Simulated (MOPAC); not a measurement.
# CH3F3Si (methyltrifluorosilane): PM6-D3

What is the adiabatic ionisation energy of CH3F3Si (methyltrifluorosilane) at PM6-D3? 

The calculation is run with MOPAC 23.2.5.

5 further runs of the same task are left out: 5 set aside as unsound or not needed.

## 1. The structure to begin with

The species is CH3F3Si (8 atoms), meant as a singlet with charge 0. As SMILES, `C[Si](F)(F)F`. All atoms were displaced at random from a relaxed shape. The run starts from this shape.

Bond lengths: C1–Si2 1.838 Å, Si2–F3 1.579 Å, Si2–F4 1.575 Å, Si2–F5 1.572 Å, C1–H6 1.057 Å, C1–H7 1.085 Å, C1–H8 1.100 Å. Some angles: C1–Si2–F3 111.3°, C1–Si2–F4 111.4°, C1–Si2–F5 112.0°, F3–Si2–F4 107.6°, F3–Si2–F5 106.9°, F4–Si2–F5 107.4°, Si2–C1–H6 112.2°, Si2–C1–H7 110.5°, Si2–C1–H8 110.5°, H6–C1–H7 108.2°.

## 2. A structure relaxation at PM6-D3

File mol.mop:

```
PM6-D3 PRECISE MULLIK GNORM=0.01 DISP CYCLES=300 THREADS=1 AUX(PRECISION=6)
CH3F3Si optimise
C[Si](F)(F)F
C     -0.804526 +1    -0.205063 +1     0.525551 +1
Si     0.702802 +1     0.138464 +1    -0.467997 +1
F      1.976664 +1    -0.543675 +1     0.167589 +1
F      0.557059 +1    -0.404218 +1    -1.939788 +1
F      1.007428 +1     1.677594 +1    -0.562462 +1
H     -1.016632 +1    -1.238874 +1     0.584970 +1
H     -0.688652 +1     0.176529 +1     1.535010 +1
H     -1.681245 +1     0.283534 +1     0.076154 +1
```

Run with:

```console
mopac mol.mop
```

mol.out:

```text
MOPAC v23.2.5
PM6-D3 CALCULATION RESULTS
[...]
 *  GNORM      - EXIT WHEN GRADIENT NORM DROPS BELOW 0.010
[...]
           Empirical Formula: C H3 Si F3  =     8 atoms
      MOLECULAR POINT GROUP   :   C1
[...]
 CYCLE:     1 TIME:   0.000 TIME LEFT:  2.00D  GRAD.:    46.260 HEAT: -297.9140
[...]
 CYCLE:    45 TIME:   0.000 TIME LEFT:  2.00D  GRAD.:     0.004 HEAT: -299.0275
[...]
     SCF FIELD WAS ACHIEVED
[...]
                              SUM =       -299.02754 KCAL/MOL = FINAL HEAT OF FORMATION
          TOTAL ENERGY            =      -1656.10653 EV
          ELECTRONIC ENERGY       =      -3887.64484 EV
          CORE-CORE REPULSION     =       2231.53831 EV
          COSMO AREA              =        107.62 SQUARE ANGSTROMS
          COSMO VOLUME            =         94.63 CUBIC ANGSTROMS
          GRADIENT NORM           =          0.00412          =       0.00146 PER ATOM
          IONIZATION POTENTIAL    =         11.729927 EV
          HOMO LUMO ENERGIES (EV) =        -11.730  0.819
          NO. OF FILLED LEVELS    =         16
          MOLECULAR WEIGHT        =        100.1154         POINT GROUP:  C3v
[...]
                             CARTESIAN COORDINATES
   1    C       -0.786020341    -0.191079975     0.511949795
   2   Si        0.707835277     0.138450237    -0.469367096
   3    F        1.959743488    -0.547081577     0.166696260
   4    F        0.553177515    -0.404285913    -1.926529815
   5    F        0.994502937     1.672029531    -0.557399773
   6    H       -0.987665755    -1.276634879     0.570854430
   7    H       -0.673101261     0.192079477     1.542967168
   8    H       -1.669785089     0.296790077     0.060833293
           Empirical Formula: C H3 Si F3  =     8 atoms
      MOLECULAR POINT GROUP   :   C3v
[...]
              NET ATOMIC CHARGES AND DIPOLE CONTRIBUTIONS
  ATOM NO.   TYPE          CHARGE      No. of ELECS.   s-Pop       p-Pop       d-Pop
    1          C          -0.638142        4.6381     1.07653     3.56161
    2         Si           0.819938        3.1801     0.87157     0.90658     1.40190
    3          F          -0.249488        7.2495     1.92830     5.32119
    4          F          -0.249488        7.2495     1.92830     5.32119
    5          F          -0.249485        7.2495     1.92829     5.32119
    6          H           0.188888        0.8111     0.81111
    7          H           0.188889        0.8111     0.81111
    8          H           0.188889        0.8111     0.81111
 DIPOLE           X         Y         Z       TOTAL
 POINT-CHG.    -2.028    -0.447     1.332     2.467
 HYBRID         0.232     0.051    -0.153     0.283
 SUM           -1.795    -0.396     1.179     2.184
[...]
 * JOB ENDED NORMALLY *
[...]
```

It took 0.12 s on 1 thread of AMD EPYC 9R45 (Zen 5), shared host.

The path in brief:

```tsv
step	energy from the first frame kept (eV)	largest force (eV/Å)
0	0.0000	1.3197
2	-0.0432	0.2887
4	-0.0452	0.1956
6	-0.0466	0.1378
8	-0.0475	0.0416
10	-0.0482	0.0189
12	-0.0482	0.0070
14	-0.0483	0.0059
16	-0.0483	0.0051
18	-0.0483	0.0038
20	-0.0483	0.0015
22	-0.0483	0.0010
24	-0.0483	0.0004
26	-0.0483	0.0004
28	-0.0483	0.0005
30	-0.0483	0.0006
32	-0.0483	0.0007
34	-0.0483	0.0010
36	-0.0483	0.0011
38	-0.0483	0.0005
40	-0.0483	0.0005
42	-0.0483	0.0005
44	-0.0483	0.0001
```

After the run. Bond lengths: C1–Si2 1.817 Å, Si2–F3 1.563 Å, Si2–F4 1.563 Å, Si2–F5 1.563 Å, C1–H6 1.106 Å, C1–H7 1.106 Å, C1–H8 1.106 Å. Some angles: C1–Si2–F3 111.1°, C1–Si2–F4 111.0°, C1–Si2–F5 111.0°, F3–Si2–F4 107.8°, F3–Si2–F5 107.8°, F4–Si2–F5 107.8°, Si2–C1–H6 110.9°, Si2–C1–H7 110.9°, Si2–C1–H8 110.9°, H6–C1–H7 108.0°.

## 3. The doublet cation: a geometry optimisation at PM6-D3

File ch3f3si.mop:

```
DOUBLET UHF CYCLES=300 CHARGE=1 GNORM=0.05 DISP PM6-D3 AUX(PRECISION=6) THREADS=1
CH3F3Si optimise

C     -0.786020 1    -0.191080 1     0.511950 1
Si     0.707835 1     0.138450 1    -0.469367 1
F      1.959743 1    -0.547082 1     0.166696 1
F      0.553178 1    -0.404286 1    -1.926530 1
F      0.994503 1     1.672030 1    -0.557400 1
H     -0.987666 1    -1.276635 1     0.570854 1
H     -0.673101 1     0.192079 1     1.542967 1
H     -1.669785 1     0.296790 1     0.060833 1
```

Run with:

```console
mopac ch3f3si.mop
```

ch3f3si.out (excerpt; [...] marks lines left out):

```text
MOPAC v23.2.5
PM6-D3 CALCULATION RESULTS
[...]
 *  GNORM      - EXIT WHEN GRADIENT NORM DROPS BELOW 0.050
[...]
           Empirical Formula: C H3 Si F3  =     8 atoms
      MOLECULAR POINT GROUP   :   C3v
[...]
 CYCLE:     1 TIME:   0.008 TIME LEFT:  2.00D  GRAD.:   149.492 HEAT: -37.38106
[...]
 CYCLE:    96 TIME:   0.000 TIME LEFT:  2.00D  GRAD.:     0.045 HEAT: -55.84835
[...]
     SCF FIELD WAS ACHIEVED
[...]
                              SUM =        -55.84835 KCAL/MOL = FINAL HEAT OF FORMATION
          TOTAL ENERGY            =      -1645.55206 EV
          ELECTRONIC ENERGY       =      -3876.67579 EV
          CORE-CORE REPULSION     =       2231.12373 EV
          COSMO AREA              =        108.11 SQUARE ANGSTROMS
          COSMO VOLUME            =         95.82 CUBIC ANGSTROMS
          GRADIENT NORM           =          0.04523          =       0.01599 PER ATOM
          IONIZATION POTENTIAL    =         17.986447 EV
          ALPHA SOMO LUMO (EV)    =        -17.986 -5.659
          BETA  SOMO LUMO (EV)    =        -20.198 -8.345
          NO. OF ALPHA ELECTRONS  =         16
          NO. OF BETA  ELECTRONS  =         15
          MOLECULAR WEIGHT        =        100.1154         POINT GROUP:  Cs
[...]
                             CARTESIAN COORDINATES
[...]
              NET ATOMIC CHARGES AND DIPOLE CONTRIBUTIONS
  ATOM NO.   TYPE          CHARGE      No. of ELECS.   s-Pop       p-Pop       d-Pop
    1          C          -0.397371        4.3974     1.15502     3.24235
    2         Si           1.170417        2.8296     0.70197     0.77289     1.35472
    3          F          -0.201244        7.2012     1.92488     5.27636
    4          F          -0.201286        7.2013     1.92435     5.27693
    5          F          -0.200933        7.2009     1.92486     5.27608
    6          H           0.286434        0.7136     0.71357
    7          H           0.257529        0.7425     0.74247
    8          H           0.286454        0.7135     0.71355
 DIPOLE           X         Y         Z       TOTAL
 POINT-CHG.    -5.127    -1.167     3.370     6.245
 HYBRID        -0.456    -0.133     0.221     0.523
 SUM           -5.583    -1.300     3.591     6.764
[...]
                    (S**2)  =    0.752286
[...]
 * JOB ENDED NORMALLY *
[...]
```

It took 0.28 s on 1 thread of AMD EPYC 9R45 (Zen 5), shared host.

Step by step:

```tsv
step	energy from the first frame kept (eV)	largest force (eV/Å)
0	0.0000	4.7588
4	-0.6617	0.3626
8	-0.6800	0.1491
12	-0.6849	0.0454
16	-0.6858	0.0333
20	-0.6872	0.0427
24	-0.6977	0.2141
28	-0.7070	0.0232
32	-0.7072	0.0148
36	-0.7074	0.0050
40	-0.7074	0.0019
44	-0.7074	0.0030
48	-0.7075	0.0426
52	-0.7077	0.0167
56	-0.7090	0.0384
60	-0.7150	0.1003
64	-0.7213	0.3787
68	-0.7307	0.3264
72	-0.7715	0.2526
76	-0.7966	0.2431
80	-0.8001	0.1088
84	-0.8007	0.0272
88	-0.8007	0.0126
92	-0.8008	0.0076
95	-0.8008	0.0012
```

After the run. Bond lengths: C1–Si2 2.002 Å, Si2–F3 1.531 Å, Si2–F4 1.529 Å, Si2–F5 1.530 Å, C1–H6 1.133 Å, C1–H7 1.105 Å, C1–H8 1.133 Å. Some angles: C1–Si2–F3 108.7°, C1–Si2–F4 109.7°, C1–Si2–F5 108.5°, F3–Si2–F4 110.3°, F3–Si2–F5 109.1°, F4–Si2–F5 110.4°, Si2–C1–H6 81.9°, Si2–C1–H7 150.0°, Si2–C1–H8 81.9°, H6–C1–H7 105.8°.

## 4. Summary of results

At PM6-D3:

| quantity | value |
| --- | --- |
| run 1, PM6-D3: total energy at the end | -60.86079 Eh |
| run 1, PM6-D3: dipole moment | 2.18 D |
| run 1, PM6-D3: HOMO energy | -11.73 eV |
| run 1, PM6-D3: LUMO energy | 0.82 eV |
| run 1, PM6-D3: HOMO–LUMO gap | 12.55 eV |
| run 1, PM6-D3: dispersion energy | -4.84 kJ/mol |
| run 1, PM6-D3: heat of formation | -299.0 kcal/mol |
| doublet cation: total energy at the end | -60.47292 Eh |
| doublet cation: HOMO energy (over α and β) | -17.99 eV |
| doublet cation: LUMO energy (over α and β) | -8.35 eV |
| doublet cation: dispersion energy | -5.70 kJ/mol |
| doublet cation: heat of formation | -55.8 kcal/mol |
| doublet cation: ⟨S²⟩ | 0.752 |
| adiabatic ionisation energy (to the doublet cation, no zero-point term) | 10.545 eV |

What this shows: The adiabatic ionisation energy (to the doublet cation, no zero-point term) is 10.55 eV (1017 kJ/mol). The optimisation (run 1, PM6-D3) took 44 steps and changed the energy by -0.048 eV. Mulliken charges (run 1, PM6-D3) run from -0.86 on C1 to +1.11 on Si2. The optimisation (doublet cation) took 95 steps and changed the energy by -0.801 eV.
